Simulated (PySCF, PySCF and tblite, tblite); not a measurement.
# C₇H₅BrF₂: telling isomers apart by computed NMR, part 4 of 4

PySCF and tblite. Atoms count from 0. The steps go on from the part before.

## 15. Shieldings, isomer A, conformer 2: PBE/cc-pVDZ

The job: settings as JSON, then the geometry in Å.

```
{"job": {"xc": "PBE", "basis": "cc-pVDZ", "grid": 3, "kind": "nmr", "pop": false}, "charge": 0, "multiplicity": 1}
F     -2.846203     0.207319     0.816828
C     -2.152238    -0.546300    -0.068098
F     -2.657603    -0.276266    -1.294607
C     -0.695696    -0.170876    -0.024046
C     -0.327679     1.144889    -0.292988
C      1.010526     1.505767    -0.256502
C      1.982019     0.561717     0.046442
C      1.608062    -0.746771     0.313412
Br     2.936268    -2.048850     0.730522
C      0.272504    -1.120496     0.280224
H     -2.361596    -1.603015     0.155210
H     -1.092211     1.875419    -0.528662
H      1.302356     2.528595    -0.464974
H      3.027471     0.841841     0.075107
H     -0.010394    -2.144985     0.490219
```

The program printed:

```text
coarse grid: 66552 points
cycle   1  E = -3042.5567318111  dE =  4.516e-01  |g| = 7.757e-01  |ddm| = 8.273e+00
cycle   2  E = -3042.3063780170  dE =  2.504e-01  |g| = 1.403e+00  |ddm| = 3.146e+00
cycle   3  E = -3042.6666647217  dE = -3.603e-01  |g| = 1.517e-01  |ddm| = 1.997e+00
cycle   4  E = -3042.6706467193  dE = -3.982e-03  |g| = 9.632e-02  |ddm| = 4.009e-01
cycle   5  E = -3042.6732548880  dE = -2.608e-03  |g| = 2.538e-02  |ddm| = 1.773e-01
cycle   6  E = -3042.6734072080  dE = -1.523e-04  |g| = 8.364e-03  |ddm| = 5.071e-02
cycle   7  E = -3042.6734237612  dE = -1.655e-05  |g| = 3.061e-03  |ddm| = 1.768e-02
cycle   8  E = -3042.6734257577  dE = -1.997e-06  |g| = 1.448e-03  |ddm| = 6.504e-03
final grid: 196816 points
cycle   9  E = -3042.6734518472  dE =  3.778e-06  |g| = 3.879e-03  |ddm| = 9.483e-03
cycle  10  E = -3042.6734219535  dE =  2.989e-05  |g| = 1.074e-02  |ddm| = 2.213e-02
cycle  11  E = -3042.6734562473  dE = -3.429e-05  |g| = 5.294e-04  |ddm| = 1.635e-02
cycle  12  E = -3042.6734563143  dE = -6.700e-08  |g| = 6.037e-05  |ddm| = 8.337e-04
cycle  13  E = -3042.6734563152  dE = -9.004e-10  |g| = 2.239e-05  |ddm| = 1.258e-04
converged SCF energy = -3042.6734563152

GIAO shielding tensors (ppm)
atom      isotropic    diamagn.    paramagn.     s11        s22        s33       span
  0 F      286.326     471.781    -185.456    211.191    297.560    350.227    139.036
  1 C       75.462     246.956    -171.494     58.297     81.302     86.786     28.489
  2 F      286.320     471.777    -185.457    211.188    297.564    350.209    139.021
  3 C       56.246     256.825    -200.579    -21.641     27.739    162.641    184.282
  4 C       73.113     256.700    -183.587    -19.888     49.261    189.965    209.853
  5 C       67.013     255.119    -188.106    -27.827     52.671    176.196    204.023
  6 C       65.120     252.113    -186.994    -24.255     58.133    161.480    185.735
  7 C       53.672     254.722    -201.051    -20.083     58.813    122.284    142.367
  8 Br    2012.060    3120.323   -1108.264   1544.135   1610.399   2881.645   1337.510
  9 C       68.345     256.188    -187.843    -17.074     65.380    156.729    173.803
 10 H       25.034      29.172      -4.138     22.730     24.195     28.178      5.449
 11 H       23.898      32.631      -8.733     20.552     22.308     28.835      8.283
 12 H       24.132      29.976      -5.844     20.858     24.284     27.256      6.398
 13 H       24.167      29.406      -5.238     19.706     22.717     30.079     10.373
 14 H       24.409      32.903      -8.494     19.942     22.241     31.045     11.102
```

It took 80 s on 1 thread of Arm Neoverse N1, shared host; peak memory 0.74 GiB.

In short: HOMO -6.16 eV, LUMO -1.76 eV; dipole 0.72 D.

## 16. Shieldings, isomer A, conformer 3: PBE/cc-pVDZ

The job: settings as JSON, then the geometry in Å.

```
{"job": {"xc": "PBE", "basis": "cc-pVDZ", "grid": 3, "kind": "nmr", "pop": false}, "charge": 0, "multiplicity": 1}
F      2.560947     0.515194    -1.364592
C      2.216210     0.025720    -0.150541
F      2.700656     0.888789     0.772917
C      0.717599    -0.053594    -0.038749
C      0.080518    -1.263456     0.215029
C     -1.303895    -1.303955     0.312387
C     -2.050573    -0.145437     0.157691
C     -1.407692     1.058377    -0.095222
Br    -2.433171     2.650626    -0.307576
C     -0.026856     1.112016    -0.194517
H      2.736710    -0.934279    -0.016778
H      0.662689    -2.170165     0.336148
H     -1.804647    -2.244725     0.510183
H     -3.130180    -0.176672     0.233325
H      0.477270     2.049550    -0.391618
```

The program printed:

```text
coarse grid: 66552 points
cycle   1  E = -3042.5572995315  dE =  4.513e-01  |g| = 7.744e-01  |ddm| = 8.270e+00
cycle   2  E = -3042.3221002939  dE =  2.352e-01  |g| = 1.385e+00  |ddm| = 3.141e+00
cycle   3  E = -3042.6691367646  dE = -3.470e-01  |g| = 1.238e-01  |ddm| = 1.963e+00
cycle   4  E = -3042.6715733842  dE = -2.437e-03  |g| = 7.818e-02  |ddm| = 3.397e-01
cycle   5  E = -3042.6731549790  dE = -1.582e-03  |g| = 2.638e-02  |ddm| = 1.539e-01
cycle   6  E = -3042.6733388173  dE = -1.838e-04  |g| = 8.164e-03  |ddm| = 5.348e-02
cycle   7  E = -3042.6733567386  dE = -1.792e-05  |g| = 2.209e-03  |ddm| = 1.679e-02
cycle   8  E = -3042.6733579587  dE = -1.220e-06  |g| = 4.031e-04  |ddm| = 4.751e-03
final grid: 196816 points
cycle   9  E = -3042.6733552344  dE =  6.955e-08  |g| = 8.442e-04  |ddm| = 4.611e-03
cycle  10  E = -3042.6733543180  dE =  9.164e-07  |g| = 2.032e-03  |ddm| = 4.215e-03
cycle  11  E = -3042.6733554018  dE = -1.084e-06  |g| = 2.439e-04  |ddm| = 3.066e-03
cycle  12  E = -3042.6733554191  dE = -1.734e-08  |g| = 3.467e-05  |ddm| = 4.212e-04
cycle  13  E = -3042.6733554194  dE = -2.910e-10  |g| = 9.051e-06  |ddm| = 6.069e-05
converged SCF energy = -3042.6733554194

GIAO shielding tensors (ppm)
atom      isotropic    diamagn.    paramagn.     s11        s22        s33       span
  0 F      286.931     472.269    -185.337    212.428    298.225    350.141    137.713
  1 C       75.654     246.621    -170.967     59.191     81.351     86.421     27.230
  2 F      286.900     472.277    -185.377    212.401    298.158    350.141    137.740
  3 C       56.292     256.973    -200.681    -21.306     27.406    162.777    184.083
  4 C       73.449     257.459    -184.010    -18.516     59.155    179.707    198.223
  5 C       68.304     254.686    -186.382    -25.363     54.497    175.779    201.141
  6 C       64.844     251.985    -187.141    -24.536     58.045    161.024    185.561
  7 C       51.876     255.109    -203.234    -22.793     56.741    121.679    144.472
  8 Br    2007.435    3120.394   -1112.960   1544.732   1601.503   2876.069   1331.337
  9 C       68.035     255.084    -187.049    -18.430     55.641    166.893    185.323
 10 H       24.973      29.040      -4.067     22.748     23.656     28.515      5.767
 11 H       24.555      33.196      -8.642     21.705     23.895     28.066      6.361
 12 H       24.294      29.786      -5.492     21.017     24.575     27.290      6.273
 13 H       24.169      29.416      -5.248     19.702     22.713     30.090     10.388
 14 H       23.784      32.328      -8.543     18.911     20.632     31.811     12.899
```

Wall time 81 s (1 thread of Arm Neoverse N1, shared host); peak memory 0.74 GiB.

This run: HOMO -6.18 eV, LUMO -1.77 eV; dipole 2.49 D.

## 17. Averages, isomer A: properties at PBE/cc-pVDZ

The job: settings as JSON, then the geometry in Å.

```
{"job": {"study": "conf", "smiles": "FC(F)c1cccc(Br)c1", "search": {"seed": 5161, "n_embed": 60, "ff_keep": 14, "window": 2.5, "nmax": 6, "temps": [250, 298.15, 350], "t_ref": 298.15, "order": 0.0005}, "level": {"nmr": {"xc": "PBE", "basis": "cc-pVDZ", "grid": 3}, "alter": {"geometry": "GFN1-xTB"}, "change": "PBE/cc-pVDZ; grid level 3; GFN1-xTB geometries"}, "kind": "conf"}, "charge": 0, "multiplicity": 1}
F      2.777161     0.884363     0.491989
C      2.210888    -0.167643    -0.138941
F      2.657763    -1.292936     0.460971
C      0.708476    -0.087733    -0.050729
C     -0.050178    -1.253375    -0.015120
C     -1.433525    -1.170432     0.051054
C     -2.061163     0.066563     0.080466
C     -1.296653     1.223756     0.048347
Br    -2.152841     2.926286     0.095894
C      0.086515     1.155472    -0.017113
H      2.596206    -0.174075    -1.172027
H      0.441957    -2.218238    -0.033359
H     -2.028255    -2.076173     0.081308
H     -3.140768     0.131512     0.130395
H      0.680002     2.060642    -0.035045
```

The program printed:

```text
conformer  sym    E(xTB)   E(DFT)   G(298.15 K)  weight  dipole/D
    1     C1      0.282    0.000    0.000   0.7984    1.808
    2     Cs      0.000    0.784    1.222   0.1014    0.719
    3     Cs      0.205    0.844    1.230   0.1002    2.494

mean shielding (ppm) by class
class atoms           250 K   298.15 K      350 K
  0 F  0,2          308.399    307.384    306.494
  1 C  1             77.608     77.512     77.428
  2 C  3             56.242     56.243     56.244
  3 C  4               73.9     73.872     73.846
  4 C  5             67.905     67.893     67.883
  5 C  6             65.509     65.485     65.463
  6 C  7             52.833      52.83     52.828
  7 Br 8           2010.694   2010.649   2010.611
  8 C  9              68.79     68.762     68.737
  9 H  10            24.663     24.679     24.693
 10 H  11            24.232     24.232     24.232
 11 H  12            24.238     24.237     24.236
 12 H  13            24.205     24.203     24.201
 13 H  14            24.101     24.101     24.101
```

Wall time 4 min (1 thread of Arm Neoverse N1, shared host). This counts the runs that the step sums up.

Against the first level, at 298 K (shieldings, ppm; largest changes first):

| atoms | PBE0/6-31G* | PBE/cc-pVDZ | change |
| --- | --- | --- | --- |
| Br8 | 2140 | 2011 | -129 |
| F0, F2 | 326.0 | 307.4 | -18.6 |
| C7 | 62.2 | 52.8 | -9.4 |
| C3 | 63.4 | 56.2 | -7.2 |
| C5 | 72.7 | 67.9 | -4.8 |
| C1 | 82.3 | 77.5 | -4.8 |
| C6 | 68.7 | 65.5 | -3.2 |
| C4 | 77.1 | 73.9 | -3.2 |
| C9 | 71.6 | 68.8 | -2.8 |
| H10 | 25.40 | 24.68 | -0.72 |

Weights: from PBE0/6-31G* energies 1: 80 %, 2: 10 %, 3: 10 %; from PBE/cc-pVDZ energies 1: 80 %, 2: 10 %, 3: 10 % (with a dispersion term where the level has one and the same thermal terms, so they don't follow from the SCF energies alone). Times: 2.4 min and 4 min.

## 18. The test of assignment

The job: settings as JSON, then the geometry in Å.

```
{"job": {"study": "set", "relation": "regioisomers", "members": [{"smiles": "[F:1][CH:2]([F:3])[c:4]1[cH:5][cH:6][cH:7][c:8]([Br:9])[cH:10]1"}, {"smiles": "[F:1][CH:2]([F:3])[c:4]1[cH:5][cH:6][cH:7][cH:8][c:9]1[Br:10]"}, {"smiles": "[F:1][CH:2]([F:3])[c:4]1[cH:5][cH:6][c:7]([Br:8])[cH:9][cH:10]1"}], "charge": 0, "search": {"seed": 5161, "n_embed": 60, "ff_keep": 14, "window": 2.5, "nmax": 6, "temps": [250, 298.15, 350], "t_ref": 298.15, "order": 0.0005}, "level": {"nmr": {"xc": "PBE0", "basis": "6-31G*"}}, "dp4": {"C": [2.5, 10], "H": [0.12, 10]}, "second_levels": [{"nmr": {"xc": "PBE", "basis": "cc-pVDZ", "grid": 3}, "wide": true, "alter": {"geometry": "GFN1-xTB"}, "change": "PBE/cc-pVDZ; grid level 3; GFN1-xTB geometries"}], "kind": "set"}, "charge": 0, "multiplicity": 1}
F      2.798865     0.878254     0.492907
C      2.207413    -0.166545    -0.133262
F      2.682079    -1.287076     0.461131
C      0.703631    -0.087559    -0.045066
C     -0.055132    -1.249962    -0.014435
C     -1.435658    -1.167732     0.048752
C     -2.065169     0.064258     0.078332
C     -1.293975     1.214299     0.047547
Br    -2.146358     2.913534     0.087668
C      0.087249     1.155129    -0.014254
H      2.568018    -0.170907    -1.177596
H      0.435613    -2.210578    -0.030014
H     -2.027370    -2.069430     0.077297
H     -3.140743     0.133623     0.127227
H      0.677123     2.058683    -0.028145
```

The program printed:

```text
isomer  G rel   conformers  SMILES
A     0.000      3   FC(F)c1cccc(Br)c1
B     2.742      1   FC(F)c1ccccc1Br
C     0.409      2   FC(F)c1ccc(Br)cc1

signals of isomer A at the second level: probabilities [0.99201, 0.0, 0.00799]
```

The 3 candidates (regioisomers), with energies and dipoles from their ensembles above, at 298 K; shieldings at PBE0/6-31G*:

| isomer | SMILES | conformers | ΔE | ΔG | μ rms (D) |
| --- | --- | --- | --- | --- | --- |
| A | FC(F)c1cccc(Br)c1 | 3 | 0.11 | 0.00 | 2.13 |
| B | FC(F)c1ccccc1Br | 1 | 2.19 | 2.74 | 2.50 |
| C | FC(F)c1ccc(Br)cc1 | 2 | 0.00 | 0.41 | 1.27 |

Energies in kcal/mol.

The signals of isomer A, computed at a second level (PBE/cc-pVDZ on GFN1-xTB geometries), stand in for a spectrum. The test takes 7 C values, 5 H values (hydrogens on carbon alone). Each candidate's shieldings are matched to them as sorted lists by a straight-line fit, or by a shift alone where signals are few or close (slope 1; a small slope inflates the errors), and the errors are weighed by Student-t tails (C: width 2.5 ppm, H: width 0.12 ppm).

| candidate | C slope | C mean error | C largest | H slope | H mean error | H largest | P(C) | P(H) | P(all) |
| --- | --- | --- | --- | --- | --- | --- | --- | --- | --- |
| A | 0.79 | 1.4 | 2.7 | 1.10 | 0.01 | 0.03 | 96.3 | 75.0 | 99.2 |
| B | 0.66 | 2.5 | 5.9 | 0.71 | 0.20 | 0.40 | 1.4 | 0.0 | 0.0 |
| C | 0.73 | 2.4 | 3.8 | 1.06 | 0.04 | 0.08 | 2.3 | 25.0 | 0.8 |

Errors in ppm, probabilities in per cent.

## 19. What came out

This closing draws on all 4 parts.

```
                                         quantity                                                 value
                             conformers, isomer A   3; the first in weight is no. 1 (C1), 80 % at 298 K
                root-mean-square dipole, isomer A                                                2.13 D
 averaged $^{13}$C shifts, isomer A (PBE0/6-31G*)   134.1, 133.0, 127.7, 124.8, 123.7, 119.3, 114.1 ppm
  averaged $^{1}$H shifts, isomer A (PBE0/6-31G*)                      7.64, 7.56, 7.48, 7.47, 7.01 ppm
 averaged $^{19}$F shifts, isomer A (PBE0/6-31G*)                                            -133.5 ppm
                             conformers, isomer B  1; the first in weight is no. 1 (Cs), 100 % at 298 K
                root-mean-square dipole, isomer B                                                2.50 D
 averaged $^{13}$C shifts, isomer B (PBE0/6-31G*)   132.4, 131.6, 127.5, 125.0, 124.7, 122.3, 114.0 ppm
  averaged $^{1}$H shifts, isomer B (PBE0/6-31G*)                      8.01, 7.52, 7.51, 7.50, 7.39 ppm
 averaged $^{19}$F shifts, isomer B (PBE0/6-31G*)                                            -119.3 ppm
                             conformers, isomer C   2; the first in weight is no. 2 (Cs), 79 % at 298 K
                root-mean-square dipole, isomer C                                                1.27 D
 averaged $^{13}$C shifts, isomer C (PBE0/6-31G*)                 135.4, 130.6, 126.8, 121.7, 114.4 ppm
  averaged $^{1}$H shifts, isomer C (PBE0/6-31G*)                                  7.57, 7.56, 7.02 ppm
 averaged $^{19}$F shifts, isomer C (PBE0/6-31G*)                                            -133.3 ppm
                            lowest in free energy              A, C, within 0.5 kcal/mol of one another
signals of A (PBE/cc-pVDZ on GFN1-xTB geometries)                                      best fit A, 99 %
```

What this shows: Conformer 1 leads for isomer A with 80 % at 298 K, and its share goes from 84 % at 250 K to 77 % at 350 K. xTB puts no. 2 lowest, DFT no. 1. Among conformers of isomer A over 5 %, H11 differs by 0.73 ppm, while the average moves by 0.00 ppm from 250 to 350 K. Spin-orbit coupling is left out, which matters at and beside the heavy atoms. The search found one conformer for isomer B in the window, so the averages are its own values. At 298 K conformer 2 holds 79 % of the ensemble for isomer C (83 % at 250 K, 76 % at 350 K). xTB puts no. 1 lowest, DFT no. 2. Among conformers of isomer C over 5 %, H10 differs by 0.41 ppm, while the average moves by 0.03 ppm from 250 to 350 K. Between PBE0/6-31G* and PBE/cc-pVDZ, Br8 of isomer A changes most, by 129 ppm of raw shielding (the geometries differ too); the energies behind both averages, dispersion terms included where typed, rank the same conformer first. The test names the right isomer, A, with 99 %. The stand-in spectrum is computed, so it shares conformers and some errors with the candidates; a measured one would test harder.
